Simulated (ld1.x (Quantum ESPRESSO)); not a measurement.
# A PAW potential for Fe, from input to tests

Do these settings give a usable potential? It is generated, then checked for transferability, scattering, ghosts and hardness.

The numbers are computed with ld1.x (Quantum ESPRESSO) 7.5 (PBE, scalar-relativistic, spin-unpolarised reference atom).

## 1. The atom and the settings

The settings as typed:

| Quantity | Value |
| --- | --- |
| element | iron (Fe, Z = 26) |
| type | PAW |
| frozen core | [Ne] |
| valence charge | 16 |
| reference configuration | 3s2 3p6 3d6 4s2 4p0 |
| partial waves | 3s (bound): rcut 1.15, rcutus 1.35 bohr; 4s (bound): rcut 1.15, rcutus 1.35 bohr; 3p (bound): rcut 1.20, rcutus 1.50 bohr; 4p (bound, empty): rcut 1.20, rcutus 1.50 bohr; 3d (bound): rcut 1.05, rcutus 1.45 bohr; 3d channel at 3.8 Ry: rcut 1.05, rcutus 1.45 bohr |
| local potential | all-electron potential smoothed inside 1.40 bohr (lloc = -1) |
| core correction | Bessel-smoothed model core inside 1.00 bohr |
| augmentation charge | PSQ, inside the norm-conserving radii |

The nodes and maxima of the atom's own shells, from an earlier all-electron run, set the scale for the radii.

All-electron outer shells of the reference configuration (PBE, scalar-relativistic, ld1.x):

| shell | level (eV) | outermost node (bohr) | outermost maximum (bohr) |
| --- | --- | --- | --- |
| 2s | -819.73 | 0.08 | 0.22 |
| 2p | -698.45 | – | 0.18 |
| 3s | -94.02 | 0.33 | 0.70 |
| 3p | -60.04 | 0.30 | 0.72 |
| 3d | -7.50 | – | 0.71 |
| 4s | -5.29 | 1.00 | 2.41 |
| 4p | -1.33 | 1.10 | 3.33 |

## 2. Generating the potential

Fe.in reads:

```
 &input
   title='Fe', zed=26., rel=1, dft='PBE', iswitch=3,
   config='[Ar] 3d6 4s2 4p0',
   nld=3, rlderiv=1.65, eminld=-9.0, emaxld=5.0, deld=0.04
 /
 &inputp
   pseudotype=3, lpaw=.true., tm=.true., lloc=-1, rcloc=1.40,
   nlcc=.true., new_core_ps=.true., rcore=1.00,
   which_augfun='PSQ', rmatch_augfun_nc=.true.,
   file_pseudopw='Fe.UPF', file_wfcaegen='ae.wfc', file_wfcncgen='nc.wfc', file_beta='beta', file_chi='chi', file_wfcusgen='us.wfc'
 /
6
3S  1  0   2.00   0.00  1.15  1.35  0.0
4S  2  0   2.00   0.00  1.15  1.35  0.0
3P  2  1   6.00   0.00  1.20  1.50  0.0
4P  3  1   0.00   0.00  1.20  1.50  0.0
3D  3  2   6.00   0.00  1.05  1.45  0.0
3D  3  2   0.00   3.80  1.05  1.45  0.0
 &test
   configts(1)='3s2 3p6 3d6 4s2 4p0'
 /
```

Command:

```
$ ld1.x < Fe.in > Fe.out
```

What the program wrote to Fe.out (without the banner and most projector matrices):

```text
     Program LD1 v.7.5
     --------------------------- All-electron run ----------------------------

     Fe
     scalar relativistic calculation

     atomic number is 26.00
     dft =PBE   lsd =0 sic =0 latt =0  beta=0.20 tr2=1.0E-14
     Exchange-correlation= PBE
                           (   1   4   3   4   0   0   0)
     mesh =1191 r(mesh) = 101.18024 a.u. xmin = -7.00 dx = 0.01250
     1 Ry =  13.60569312 eV, c = 137.03599908

     n l     nl                  e(Ry)          e(Ha)          e(eV)
     1 0     1S 1( 2.00)      -514.4115      -257.2057     -6998.9247
     2 0     2S 1( 2.00)       -60.2488       -30.1244      -819.7264
     2 1     2P 1( 6.00)       -51.3354       -25.6677      -698.4539
     3 0     3S 1( 2.00)        -6.9102        -3.4551       -94.0175
     3 1     3P 1( 6.00)        -4.4131        -2.2065       -60.0427
     3 2     3D 1( 6.00)        -0.5516        -0.2758        -7.5048
     4 0     4S 1( 2.00)        -0.3889        -0.1945        -5.2918
     4 1     4P 1( 0.00)        -0.0974        -0.0487        -1.3253

     final scf error:  5.6E-15 reached in  30 iterations

     Etot =   -2544.902313 Ry,   -1272.451157 Ha,  -34625.159902 eV

     Ekin =    2575.339029 Ry,    1287.669514 Ha,   35039.272513 eV
     Encl =   -6085.383349 Ry,   -3042.691675 Ha,  -82795.858387 eV
     Eh   =    1076.231767 Ry,     538.115884 Ha,   14642.879154 eV
     Exc  =    -111.089760 Ry,     -55.544880 Ha,   -1511.453182 eV

     normalization and overlap integrals

     s(1S/1S) =  1.000000  <r> =   0.0585  <r2> =    0.0046  r(max) =   0.0385
     s(2S/2S) =  1.000000  <r> =   0.2669  <r2> =    0.0841  r(max) =   0.2213
     s(2P/2P) =  1.000000  <r> =   0.2355  <r2> =    0.0682  r(max) =   0.1790
     s(3S/3S) =  1.000000  <r> =   0.8106  <r2> =    0.7587  r(max) =   0.6990
     s(3P/3P) =  1.000000  <r> =   0.8577  <r2> =    0.8683  r(max) =   0.7167
     s(3D/3D) =  1.000000  <r> =   1.1409  <r2> =    1.7649  r(max) =   0.7078
     s(4S/4S) =  1.000000  <r> =   2.9886  <r2> =   10.4166  r(max) =   2.4095
     s(4P/4P) =  1.000000  <r> =   4.4716  <r2> =   24.1571  r(max) =   3.3348

     ------------------------ End of All-electron run ------------------------

     --------------------- Generating PAW atomic setup --------------------

      Generating local potential from pseudized AE potential:
      Matching radius rcloc =   1.4000

      Local pseudo, rcloc= 1.408 Estimated cut-off energy=    12.54 Ry

      Computing core charge for nlcc:

       r > 1.00 : true rho core
      Core charge pseudized with two Bessel functions
      Integrated core pseudo-charge :   0.06
      Wfc-us  3S rcutus= 1.339  Estimated cut-off energy=    30.17 Ry
      Wfc-us  4S rcutus= 1.339  Estimated cut-off energy=    61.51 Ry
      Wfc-us  3P rcutus= 1.517  Estimated cut-off energy=    37.00 Ry
      Wfc-us  4P rcutus= 1.517  Estimated cut-off energy=    69.85 Ry
      Wfc-us  3D rcutus= 1.443  Estimated cut-off energy=    55.51 Ry
      Wfc-us  3D rcutus= 1.443  Estimated cut-off energy=   103.71 Ry

     Required augmentation: PSQ   radius:    1.500000

     Q pseudized with Bessel functions
     Expected ecutrho=     379.8363 due to l1=  2   l2=  2

     Estimated PAW energy = -328.605785 Ryd

     The PAW screened D coefficients
     2.48627     1.77568     0.00000     0.00000     0.00000     0.00000
     1.77568     0.55673     0.00000     0.00000     0.00000     0.00000
     0.00000     0.00000    -3.16557    -0.10693     0.00000     0.00000
     0.00000     0.00000    -0.10693    -0.31173     0.00000     0.00000
     0.00000     0.00000     0.00000     0.00000    -1.68854    -1.70641
     0.00000     0.00000     0.00000     0.00000    -1.70641    -9.21327

     The PAW descreened D coefficients (US)
    -0.87995    -0.73556     0.00000     0.00000     0.00000     0.00000
    -0.73556    -0.94221     0.00000     0.00000     0.00000     0.00000
     0.00000     0.00000     1.71102    -0.60384     0.00000     0.00000
     0.00000     0.00000    -0.60384    -1.23689     0.00000     0.00000
     0.00000     0.00000     0.00000     0.00000     2.67122    -0.33943
     0.00000     0.00000     0.00000     0.00000    -0.33943   -11.06137

     ------------------- End of pseudopotential generation -------------------

     [... the all-electron block is printed once more ...]


     Computing logarithmic derivative in   1.64571
     Computing logarithmic derivative in   1.64571
     Computing the partial wave expansion
     R is outside the sphere for l=    0 j= 0.00
     R is outside the sphere for l=    0 j= 0.00
     R is outside the sphere for l=    1 j= 0.00
     R is outside the sphere for l=    1 j= 0.00
     R is outside the sphere for l=    2 j= 0.00
     R is outside the sphere for l=    2 j= 0.00

     ---------------------- Testing the pseudopotential ----------------------

     Fe
     scalar relativistic calculation

     atomic number is 26.00   valence charge is 16.00
     dft = SLA  PW   PBX  PBC   lsd =0 sic =0 latt =0  beta=0.20 tr2=1.0E-14
     mesh =1191 r(mesh) = 101.18024 xmin = -7.00 dx = 0.01250

     n l     nl             e AE (Ry)        e PS (Ry)    De AE-PS (Ry)
     1 0     3S   1( 2.00)       -6.91016       -6.91012       -0.00004
     2 1     3P   1( 6.00)       -4.41305       -4.41302       -0.00003
     3 2     3D   1( 6.00)       -0.55159       -0.55157       -0.00002
     2 0     4S   1( 2.00)       -0.38894       -0.38893       -0.00001
     3 1     4P   1( 0.00)       -0.09741       -0.09741       -0.00000

     eps = 5.3E-16  iter =  6

     Etot =   -2544.902313 Ry,   -1272.451157 Ha,  -34625.159902 eV
     Etotps =  -328.605773 Ry,    -164.302886 Ha,   -4470.909303 eV

     Ekin =     280.101626 Ry,     140.050813 Ha,    3810.976772 eV
     Encl =    -708.448552 Ry,    -354.224276 Ha,   -9638.933598 eV
     Ehrt =     210.831047 Ry,     105.415523 Ha,    2868.502523 eV
     Ecxc =    -111.089894 Ry,     -55.544947 Ha,   -1511.455001 eV
     (Ecc =      -0.042529 Ry,      -0.021265 Ha,      -0.578643 eV)

     ---------------------- End of pseudopotential test ----------------------
```

Wall time 2.1 s (1 thread of Neoverse-V1, shared host). This counts the later configuration tests of the new file too.

All-electron and pseudo partial waves u(r) = r·R(r), from the program's wave files:

```csv
r (bohr),4s AE,4s PS,4p AE,4p PS
0.075,-0.0025,-0.1433,-0.0709,0.0149
0.150,0.1511,-0.2752,-0.1002,0.0574
0.225,0.1395,-0.3857,-0.0600,0.1209
0.300,0.0319,-0.4670,0.0089,0.1958
0.375,-0.0928,-0.5147,0.0764,0.2711
0.450,-0.1924,-0.5275,0.1282,0.3358
0.525,-0.2521,-0.5076,0.1599,0.3808
0.600,-0.2719,-0.4598,0.1725,0.4003
0.675,-0.2582,-0.3909,0.1689,0.3923
0.750,-0.2196,-0.3081,0.1529,0.3586
0.825,-0.1641,-0.2186,0.1279,0.3044
0.900,-0.0983,-0.1283,0.0969,0.2368
0.975,-0.0275,-0.0414,0.0622,0.1634
1.050,0.0445,0.0396,0.0256,0.0913
1.125,0.1150,0.1142,-0.0117,0.0255
1.200,0.1824,0.1825,-0.0488,-0.0312
1.275,0.2453,0.2453,-0.0850,-0.0787
1.350,0.3031,0.3031,-0.1200,-0.1186
1.425,0.3557,0.3557,-0.1533,-0.1532
1.500,0.4027,0.4027,-0.1849,-0.1849
1.575,0.4445,0.4445,-0.2147,-0.2147
1.650,0.4810,0.4810,-0.2426,-0.2426
1.725,0.5127,0.5127,-0.2686,-0.2686
1.800,0.5397,0.5397,-0.2928,-0.2928
1.875,0.5626,0.5626,-0.3153,-0.3153
1.950,0.5814,0.5814,-0.3360,-0.3360
```

## 3. Configuration tests

Fe.test.in reads:

```
 &input
   title='Fe', zed=26., rel=1, dft='PBE', iswitch=2,
   config='[Ar] 3d6 4s2 4p0'
 /
 &test
   file_pseudo='Fe.UPF', nconf=8,
   configts(1)='3s2 3p6 3d6 4s2 4p0',
   configts(2)='3s2 3p6 3d6 4s1 4p0',
   configts(3)='3s2 3p6 3d6 4s0 4p0',
   configts(4)='3s2 3p6 3d5 4s0 4p0',
   configts(5)='3s2 3p6 3d5 4s2 4p1',
   configts(6)='3s2 3p6 3d6.5 4s1.5 4p0',
   configts(7)='3s2 3p6 3d6 4s0 4p1',
   configts(8)='3s2 3p5 3d6 4s2 4p0'
 /
```

Command:

```
$ ld1.x < Fe.test.in > Fe.test.out
```

Fe.test.out, the pseudopotential blocks:

```text
     ---------------------- Testing the pseudopotential ----------------------

     Fe
     scalar relativistic calculation

     atomic number is 26.00   valence charge is 16.00
     dft =SLA  PW   PBX  PBC   lsd =0 sic =0 latt =0  beta=0.20 tr2=1.0E-14
     mesh =1191 r(mesh) = 101.18024 xmin = -7.00 dx = 0.01250

     n l     nl             e AE (Ry)        e PS (Ry)    De AE-PS (Ry)
     1 0     3S   1( 2.00)       -6.91016       -6.91012       -0.00004
     2 1     3P   1( 6.00)       -4.41305       -4.41302       -0.00003
     3 2     3D   1( 6.00)       -0.55159       -0.55157       -0.00002
     2 0     4S   1( 2.00)       -0.38894       -0.38893       -0.00001
     3 1     4P   1( 0.00)       -0.09741       -0.09741       -0.00000

     eps = 5.2E-16  iter =  6

     Etot =   -2544.902313 Ry,   -1272.451157 Ha,  -34625.159902 eV
     Etotps =  -328.605773 Ry,    -164.302886 Ha,   -4470.909303 eV

     Ekin =     280.101626 Ry,     140.050813 Ha,    3810.976772 eV
     Encl =    -708.448552 Ry,    -354.224276 Ha,   -9638.933598 eV
     Ehrt =     210.831047 Ry,     105.415523 Ha,    2868.502523 eV
     Ecxc =    -111.089894 Ry,     -55.544947 Ha,   -1511.455001 eV
     (Ecc =      -0.042529 Ry,      -0.021265 Ha,      -0.578643 eV)

     ---------------------- End of pseudopotential test ----------------------

     ---------------------- Testing the pseudopotential ----------------------

     Fe
     [...]
     n l     nl             e AE (Ry)        e PS (Ry)    De AE-PS (Ry)
     1 0     3S   1( 2.00)       -7.53679       -7.53673       -0.00006
     2 1     3P   1( 6.00)       -5.04068       -5.04064       -0.00004
     3 2     3D   1( 6.00)       -1.17273       -1.17268       -0.00005
     2 0     4S   1( 1.00)       -0.90612       -0.90614        0.00001
     3 1     4P   1( 0.00)       -0.53939       -0.53941        0.00002

     eps = 8.2E-15  iter = 10

     Etot =   -2544.260749 Ry,   -1272.130374 Ha,  -34616.430970 eV
     Etotps =  -327.964146 Ry,    -163.982073 Ha,   -4462.179523 eV
     dEtot_ae =       0.641565 Ry
     dEtot_ps =       0.641627 Ry,   Delta E=      -0.000062 Ry

     [...]
     ---------------------- End of pseudopotential test ----------------------

     ---------------------- Testing the pseudopotential ----------------------

     Fe
     [...]
     n l     nl             e AE (Ry)        e PS (Ry)    De AE-PS (Ry)
     1 0     3S   1( 2.00)       -8.26651       -8.26637       -0.00015
     2 1     3P   1( 6.00)       -5.77068       -5.77057       -0.00010
     3 2     3D   1( 6.00)       -1.89018       -1.89005       -0.00013
     2 0     4S   1( 0.00)       -1.48462       -1.48467        0.00005
     3 1     4P   1( 0.00)       -1.05088       -1.05101        0.00013

     eps = 9.9E-15  iter = 13

     Etot =   -2543.069838 Ry,   -1271.534919 Ha,  -34600.227810 eV
     Etotps =  -326.773097 Ry,    -163.386548 Ha,   -4445.974476 eV
     dEtot_ae =       1.832475 Ry
     dEtot_ps =       1.832676 Ry,   Delta E=      -0.000201 Ry

     [...]
     ---------------------- End of pseudopotential test ----------------------

     ---------------------- Testing the pseudopotential ----------------------

     Fe
     [...]
     n l     nl             e AE (Ry)        e PS (Ry)    De AE-PS (Ry)
     1 0     3S   1( 2.00)       -9.64074       -9.64064       -0.00010
     2 1     3P   1( 6.00)       -7.12652       -7.12631       -0.00021
     3 2     3D   1( 5.00)       -3.17627       -3.17605       -0.00023
     2 0     4S   1( 0.00)       -2.30054       -2.30026       -0.00028
     3 1     4P   1( 0.00)       -1.77381       -1.77482        0.00101

     eps = 2.7E-16  iter = 14

     Etot =   -2540.554477 Ry,   -1270.277238 Ha,  -34566.004573 eV
     Etotps =  -324.257927 Ry,    -162.128963 Ha,   -4411.753842 eV
     dEtot_ae =       4.347837 Ry
     dEtot_ps =       4.347846 Ry,   Delta E=      -0.000010 Ry

     [...]
     ---------------------- End of pseudopotential test ----------------------

     ---------------------- Testing the pseudopotential ----------------------

     Fe
     [...]
     n l     nl             e AE (Ry)        e PS (Ry)    De AE-PS (Ry)
     1 0     3S   1( 2.00)       -7.47000       -7.46985       -0.00015
     2 1     3P   1( 6.00)       -4.95814       -4.95788       -0.00026
     3 2     3D   1( 5.00)       -1.03667       -1.03653       -0.00014
     2 0     4S   1( 2.00)       -0.55032       -0.55015       -0.00017
     3 1     4P   1( 1.00)       -0.19301       -0.19303        0.00002

     eps = 4.8E-15  iter = 19

     Etot =   -2544.259401 Ry,   -1272.129701 Ha,  -34616.412636 eV
     Etotps =  -327.962952 Ry,    -163.981476 Ha,   -4462.163281 eV
     dEtot_ae =       0.642912 Ry
     dEtot_ps =       0.642821 Ry,   Delta E=       0.000091 Ry

     [...]
     ---------------------- End of pseudopotential test ----------------------

     ---------------------- Testing the pseudopotential ----------------------

     Fe
     [...]
     n l     nl             e AE (Ry)        e PS (Ry)    De AE-PS (Ry)
     1 0     3S   1( 2.00)       -6.72872       -6.72877        0.00005
     2 1     3P   1( 6.00)       -4.23729       -4.23738        0.00009
     3 2     3D   1( 6.50)       -0.40285       -0.40290        0.00005
     2 0     4S   1( 1.50)       -0.34832       -0.34832        0.00000
     3 1     4P   1( 0.00)       -0.07918       -0.07919        0.00001

     eps = 1.1E-15  iter = 14

     Etot =   -2544.955774 Ry,   -1272.477887 Ha,  -34625.887277 eV
     Etotps =  -328.659205 Ry,    -164.329603 Ha,   -4471.636288 eV
     dEtot_ae =      -0.053461 Ry
     dEtot_ps =      -0.053432 Ry,   Delta E=      -0.000029 Ry

     [...]
     ---------------------- End of pseudopotential test ----------------------

     ---------------------- Testing the pseudopotential ----------------------

     Fe
     [...]
     n l     nl             e AE (Ry)        e PS (Ry)    De AE-PS (Ry)
     1 0     3S   1( 2.00)       -7.64621       -7.64587       -0.00034
     2 1     3P   1( 6.00)       -5.15004       -5.14976       -0.00028
     3 2     3D   1( 6.00)       -1.27677       -1.27653       -0.00024
     2 0     4S   1( 0.00)       -0.97030       -0.97023       -0.00007
     3 1     4P   1( 1.00)       -0.59405       -0.59407        0.00002

     eps = 1.6E-15  iter = 11

     Etot =   -2543.889274 Ry,   -1271.944637 Ha,  -34611.376803 eV
     Etotps =  -327.592687 Ry,    -163.796344 Ha,   -4457.125573 eV
     dEtot_ae =       1.013039 Ry
     dEtot_ps =       1.013086 Ry,   Delta E=      -0.000046 Ry

     [...]
     ---------------------- End of pseudopotential test ----------------------

     ---------------------- Testing the pseudopotential ----------------------

     Fe
     [...]
     n l     nl             e AE (Ry)        e PS (Ry)    De AE-PS (Ry)
     1 0     3S   1( 2.00)       -8.09543       -8.09654        0.00111
     2 1     3P   1( 5.00)       -5.58243       -5.58346        0.00103
     3 2     3D   1( 6.00)       -1.64301       -1.64316        0.00016
     2 0     4S   1( 2.00)       -1.04118       -1.04114       -0.00003
     3 1     4P   1( 0.00)       -0.62827       -0.62849        0.00022

     eps = 4.0E-15  iter = 17

     Etot =   -2539.928009 Ry,   -1269.964004 Ha,  -34557.481041 eV
     Etotps =  -323.629533 Ry,    -161.814766 Ha,   -4403.204108 eV
     dEtot_ae =       4.974305 Ry
     dEtot_ps =       4.976240 Ry,   Delta E=      -0.001936 Ry

     [...]
     ---------------------- End of pseudopotential test ----------------------
```

Excitation and ionisation energies from 3s2 3p6 3d6 4s2 4p0, with the error of the potential.

| valence configuration | charge | ΔE all-electron (eV) | error AE − PS (meV) |
| --- | --- | --- | --- |
| 3s2 3p6 3d6 4s1 4p0 | +1 | 8.729 | -0.8 |
| 3s2 3p6 3d6 4s0 4p0 | +2 | 24.932 | -2.7 |
| 3s2 3p6 3d5 4s0 4p0 | +3 | 59.155 | -0.1 |
| 3s2 3p6 3d5 4s2 4p1 | 0 | 8.747 | +1.2 |
| 3s2 3p6 3d6.5 4s1.5 4p0 | 0 | -0.727 | -0.4 |
| 3s2 3p6 3d6 4s0 4p1 | +1 | 13.783 | -0.6 |
| 3s2 3p5 3d6 4s2 4p0 | +1 | 67.679 | -26 |

## 4. Scattering by logarithmic derivatives

Taken from the files of the generation run. The phase is arctan(r·u′/u) with u = r·R, unwrapped, with energies in Ry. A pole is an energy at which the radial function vanishes at the test radius. The pseudo phase is shifted by a multiple of π to meet the all-electron one at the reference energy. Levels narrower than the energy grid can be missing from the poles. Left out: s, where the overlap operator is not positive , so their phases aren't trusted. The last column is the largest difference on the grid between −1 and +1 Ry.

| channel | radius (bohr) | reference (Ry) | poles AE | poles PS | window around the reference with phases within 0.05 rad (Ry) | largest difference near zero (rad) |
| --- | --- | --- | --- | --- | --- | --- |
| p | 1.65 | -0.10 | -3.92 | -3.92 | below 2.4 | 0.002 |
| d | 1.65 | -0.55 | 0.37 | 0.37 | the whole range | 0.000 |

Phases (rad) along the scan:

```
E (Ry)    p AE    p PS    d AE    d PS
 -9.00   1.336   1.333   1.369   1.368
 -8.52   1.325   1.322   1.363   1.363
 -8.04   1.312   1.308   1.357   1.356
 -7.56   1.295   1.292   1.349   1.349
 -7.08   1.273   1.270   1.342   1.341
 -6.60   1.243   1.240   1.333   1.333
 -6.12   1.195   1.192   1.323   1.323
 -5.64   1.104   1.100   1.312   1.312
 -5.16   0.841   0.834   1.299   1.299
 -4.68  -0.580  -0.583   1.284   1.283
 -4.20  -1.445  -1.445   1.265   1.264
 -3.72  -1.622  -1.623   1.241   1.240
 -3.24  -1.699  -1.700   1.210   1.209
 -2.76  -1.748  -1.749   1.166   1.165
 -2.28  -1.785  -1.786   1.098   1.098
 -1.80  -1.818  -1.819   0.977   0.976
 -1.32  -1.850  -1.851   0.689   0.688
 -0.84  -1.885  -1.885  -0.220  -0.220
 -0.36  -1.924  -1.924  -1.178  -1.178
  0.12  -1.970  -1.970  -1.489  -1.489
  0.60  -2.026  -2.027  -1.625  -1.625
  1.08  -2.100  -2.103  -1.707  -1.708
  1.56  -2.199  -2.209  -1.771  -1.771
  2.04  -2.341  -2.367  -1.828  -1.828
  2.52  -2.550  -2.618  -1.887  -1.887
  3.00  -2.858  -3.007  -1.955  -1.955
  3.48  -3.256  -3.493  -2.039  -2.039
  3.96  -3.646  -3.902  -2.154  -2.154
  4.44  -3.941  -4.170  -2.322  -2.322
  4.92  -4.141  -4.340  -2.584  -2.585
```

## 5. Cutoff and ghost test in a Bessel basis

This step uses the generator's waves and projectors in a separate script. Basis: spherical Bessel functions vanishing at 20 bohr, q² up to the cutoff; potential fixed at the reference.

No cutoffs are read. The overlap operator is not positive in s (lowest eigenvalue -0.046), so the test is not defined there. The ghost test is not conclusive.

## 6. What came out

| quantity | value |
| --- | --- |
| cutoffs | not determined |
| bound ghosts | not determined |
| largest test error (AE − PS) | -26 meV, for 3s2 3p5 3d6 4s2 4p0 |
| largest phase difference near zero energy, channels read | 0.002 rad |
| lowest eigenvalue of the overlap (Bessel basis) | -0.046 (s) |
| density cutoff estimated by the generator | 380 Ry |

**Reading.** The overlap operator is not positive definite in s, so a plane-wave run would break down once the basis is large enough. By total energies transferability is fair: the largest error is 26 meV on 67.7 eV, for 3s2 3p5 3d6 4s2 4p0. That test lies far up in energy; among those under 40 eV, nearer to bonding, the largest error is 2.7 meV. No cutoffs are read. Ghosts could not be judged. Near zero energy the phases of the channels with partial waves that could be evaluated agree within 0.002 rad. All of this concerns the isolated atom, not yet a solid.
